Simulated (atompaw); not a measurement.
**Pseudopotential generation for aluminium: PAW (atompaw), LDA (PW92)**

Task: generate the file, and judge it by its logarithmic derivatives, its ghosts and its cutoff.

Method: atompaw 4.2.0.5, LDA (PW92), scalar-relativistic.

### 1 Starting point

The settings as typed:

```json
{"element": "aluminium (Al, Z = 13)", "type": "PAW", "frozen core": "[Ne]", "valence charge": "3", "reference configuration": "3s2 3p1", "partial waves": "3s (bound); 3s channel at 0.9 Ry; 3p (bound); 3p channel at 0.5 Ry", "local potential": "bessel scheme, radius 2.00 bohr", "core correction": "smooth core density matched at 1.85 bohr", "augmentation charge": "sinc compensation charge, radius 2.30 bohr; PAW radius 2.50 bohr; waves and projectors: bloechl"}
```

An earlier all-electron run gives the scale for the radii.

All-electron outer shells of the reference configuration (LDA (PW92), scalar-relativistic, ld1.x):

```tsv
shell	level (eV)	outermost node (bohr)	outermost maximum (bohr)
2s	-107.51	0.17	0.50
2p	-69.72	–	0.43
3s	-7.83	0.80	2.06
3p	-2.78	0.82	2.64
```

### 2 Generation

The input, Al.input:

```
Al 13
LDA-PW scalarrelativistic loggrid 1500 logderivrange -3 5 201
3 3 0 0 0 0
3 1 1
0 0 0
c
c
v
c
v
1
2.50 2.30 2.00 1.85
y
0.9
n
y
0.5
n
bloechl sinc
bessel
PWSCFOUT
UPFDX 0.0125d0 UPFXMIN -7.d0 UPFZMESH 13.d0
END
```

Run with:

```console
$ atompaw < Al.input > Al.log
```

What the program wrote to the file Al (summary file):

```text
 Completed calculations for Al (AE)

 Exchange-correlation type: LDA, Perdew-Wang correlation

 Radial integration grid is logarithmic 
 r0 =   6.0512684E-04 h =   7.8666489E-03   n =      1500 rmax =   8.0000000E+01

 Scalar relativistic calculation

 AEatom converged in  32 iterations
   nz     =  13.00
   delta  =       4.735546562644E-17

 All Electron Orbital energies:         
  n  l      occupancy      energy
  1  0      2.0000000E+00 -1.1056389E+02
  2  0      2.0000000E+00 -7.9017158E+00
  3  0      2.0000000E+00 -5.7550486E-01
  2  1      6.0000000E+00 -5.1245780E+00
  3  1      1.0000000E+00 -2.0461566E-01

 Total energy
   Total                    :     -483.53207102244988

 ---
 Completed calculations for Al (SC)

 Exchange-correlation type: LDA, Perdew-Wang correlation

 Radial integration grid is logarithmic 
 r0 =   6.0512684E-04 h =   7.8666489E-03   n =      1500 rmax =   8.0000000E+01

 Scalar relativistic calculation

 SCatom converged in   1 iterations
   nz     =  13.00
   delta  =       3.778946706108E-17

 Valence Electron Orbital energies:         
  n  l      occupancy      energy
   3  0      2.0000000E+00 -5.7550486E-01
   3  1      1.0000000E+00 -2.0461566E-01

 Total energy
   Total                    :     -483.53207102233949
   Valence                  :      -37.30484770872860

 PAW parameters: 
       lmax =            1
         rc =    2.5104642050711359     
        irc =         1060
   rc_shape =    2.3023095083796785     
    rc_vloc =    2.0140389085132249     
    rc_core =    1.8616273671896579     
   Vloc: truncated form - Vps(r)=A.sin(qr)/r for r<rc
   Projector type: Bloechl + Gram-Schmidt ortho.
   Sinc^2 compensation charge shape zeroed at   2.3023E+00

 Number of basis functions     4
 No.   n  nodes  l      Energy         Cp coeff         Occ
  1    3    2    0   -0.5755049E+00 -0.2772176E+01  0.2000000E+01
  2  999    3    0    0.9000000E+00 -0.3802360E+01  0.0000000E+00
  3    3    1    1   -0.2046157E+00 -0.1341124E+01  0.1000000E+01
  4  999    2    1    0.5000000E+00  0.1466303E+02  0.0000000E+00

 Eigenvalues of overlap operator (in the basis of projectors):
    1        3.40497884E-04
    2        3.24122287E-02
    3        1.76862508E+00
    4        3.87403567E+00

 Orbital leakage outside PAW augmentation regions
   orb  is_core?  %out_of_sphere
   1 0    T          -0.00
   2 0    T           0.00
   3 0    F          44.78
   2 1    T           0.02
   3 1    F          69.99

 Summary of PAW energies
   Total valence energy     :    -37.30485025786346
   Smooth energy            :      2.38255231392639
   One center               :    -39.68740257178985
   Smooth kinetic           :      1.23895723375476
   Vloc energy              :      0.34048310392417
   Smooth exch-corr         :     -1.61513612540416
   One-center xc            :    -33.33727245641327
```

It took 1.9 s on 1 thread of Intel Xeon Platinum 8488C, shared host.

All-electron and pseudo partial waves u(r) = r·R(r), from the program's wave files:

```
r (bohr)    3s AE   3s PS    3p AE   3p PS
   0.096   0.1283  0.0408  -0.0706  0.0023
   0.192  -0.0645  0.0817  -0.1606  0.0090
   0.288  -0.2265  0.1228  -0.2098  0.0201
   0.385  -0.2975  0.1647  -0.2166  0.0356
   0.481  -0.2896  0.2065  -0.1921  0.0549
   0.577  -0.2297  0.2485  -0.1479  0.0777
   0.673  -0.1402  0.2907  -0.0924  0.1038
   0.769  -0.0370  0.3328  -0.0315  0.1327
   0.865   0.0692  0.3744   0.0310  0.1638
   0.962   0.1727  0.4157   0.0931  0.1969
   1.058   0.2673  0.4553   0.1518  0.2308
   1.154   0.3519  0.4931   0.2068  0.2652
   1.250   0.4257  0.5286   0.2576  0.2995
   1.346   0.4886  0.5613   0.3039  0.3330
   1.442   0.5409  0.5905   0.3457  0.3652
   1.538   0.5832  0.6158   0.3830  0.3956
   1.635   0.6167  0.6371   0.4163  0.4240
   1.731   0.6414  0.6537   0.4450  0.4496
   1.827   0.6587  0.6656   0.4698  0.4724
   1.923   0.6693  0.6730   0.4908  0.4922
   2.019   0.6741  0.6759   0.5084  0.5090
   2.115   0.6739  0.6746   0.5227  0.5229
   2.212   0.6693  0.6695   0.5341  0.5342
   2.308   0.6610  0.6610   0.5426  0.5426
   2.404   0.6496  0.6496   0.5486  0.5486
   2.500   0.6357  0.6357   0.5524  0.5524
```

### 3 Does it scatter like the atom?

Taken from the files of the generation run. The phase is arctan(r·u′/u) with u = r·R, unwrapped, with energies in Ry. A pole is an energy at which the radial function vanishes at the test radius. The pseudo phase is shifted by a multiple of π to meet the all-electron one at the reference energy. Levels narrower than the energy grid can be missing from the poles. The last column is the largest difference on the grid between −1 and +1 Ry.

| channel | radius (bohr) | reference (Ry) | poles AE | poles PS | window around the reference with phases within 0.05 rad (Ry) | largest difference near zero (rad) |
| --- | --- | --- | --- | --- | --- | --- |
| s | 2.51 | -0.58 | 0.90 | 0.90 | below 3.6 | 0.000 |
| p | 2.51 | -0.20 | 1.70 | 1.18, 1.81 | below 1.1 | 0.001 |

Phases (rad) along the scan:

```
E (Ry)    p AE    p PS    s AE    s PS
 -3.00   1.315   1.312   1.284   1.284
 -2.52   1.285   1.283   1.240   1.239
 -2.04   1.242   1.240   1.167   1.167
 -1.56   1.175   1.174   1.025   1.025
 -1.08   1.054   1.053   0.642   0.642
 -0.60   0.768   0.767  -0.499  -0.499
 -0.12  -0.099  -0.099  -1.224  -1.224
  0.36  -1.042  -1.042  -1.452  -1.452
  0.84  -1.364  -1.365  -1.561  -1.561
  1.32  -1.503  -4.619  -1.633  -1.633
  1.80  -1.586  -4.710  -1.694  -1.694
  2.28  -1.651  -4.767  -1.758  -1.759
  2.76  -1.712  -4.814  -1.840  -1.843
  3.24  -1.784  -4.858  -1.971  -1.984
  3.72  -1.890  -4.905  -2.246  -2.305
  4.20  -2.094  -4.960  -2.988  -3.237
  4.68  -2.648  -5.032  -3.926  -4.111
```

### 4 Cutoff and ghost test in a Bessel basis

A separate test, outside the generator: the pseudo-atom's Hamiltonian at the reference potential is diagonalised in spherical Bessel functions j_l(qr) that vanish at 20 bohr, with q² up to the cutoff.

All-electron valence levels (Ry): 3s -0.5755, 3p -0.2046. The lowest levels of each channel (Ry) by cutoff; the last column sums, over occupied levels, occupation times the distance from the level at 400 Ry. A positive value at high cutoff is not a bound level.

```
cutoff (Ry)     s #1     p #1    d #1    f #1  Σ f·Δε (mRy)
          6  -0.5726  -0.2045  0.0475  0.1040           5.9
          8  -0.5750  -0.2046  0.0474  0.1040           1.1
         10  -0.5754  -0.2046  0.0474  0.1040           0.2
         12  -0.5755  -0.2046  0.0474  0.1040           0.1
         15  -0.5755  -0.2046  0.0474  0.1040           0.1
        400  -0.5755  -0.2046  0.0474  0.1040           0.0
```

The sum stays within 10 mRy from 6 Ry or less and within 1 mRy from 10 Ry. The sum leaves out empty levels, which can need more. Ghost test: no level below the all-electron spectrum of its channel (s, p, d, f tested).

### 5 Outcome

| quantity | value |
| --- | --- |
| cutoffs for 10 and 1 mRy, occupied levels | 6 Ry or less and 10 Ry |
| bound ghosts | none found |
| largest phase difference near zero energy, channels read | 0.001 rad |
| lowest eigenvalue of the overlap (Bessel basis) | 0.009 (p) |
| share of valence orbitals outside the PAW sphere | 3s 45 %, 3p 70 % |
| UPF file | written |

**Reading.** The overlap operator is nearly singular (0.009). By its cutoff, 6 Ry or less for the looser tolerance, it is soft on the atom at that tolerance. The slowest occupied level is 3s: taken alone it needs 8 Ry to come within 1 mRy, against 6 Ry or less for 3p. The Bessel-basis test finds no level below the valence levels. Near zero energy the phases of the channels with partial waves agree within 0.001 rad. The pseudo curves have a pole with no partner nearby in the atom's: p at 1.18 Ry. At positive energy that is a spurious or a displaced resonance. These are tests on the free atom; a crystal test is still owed.
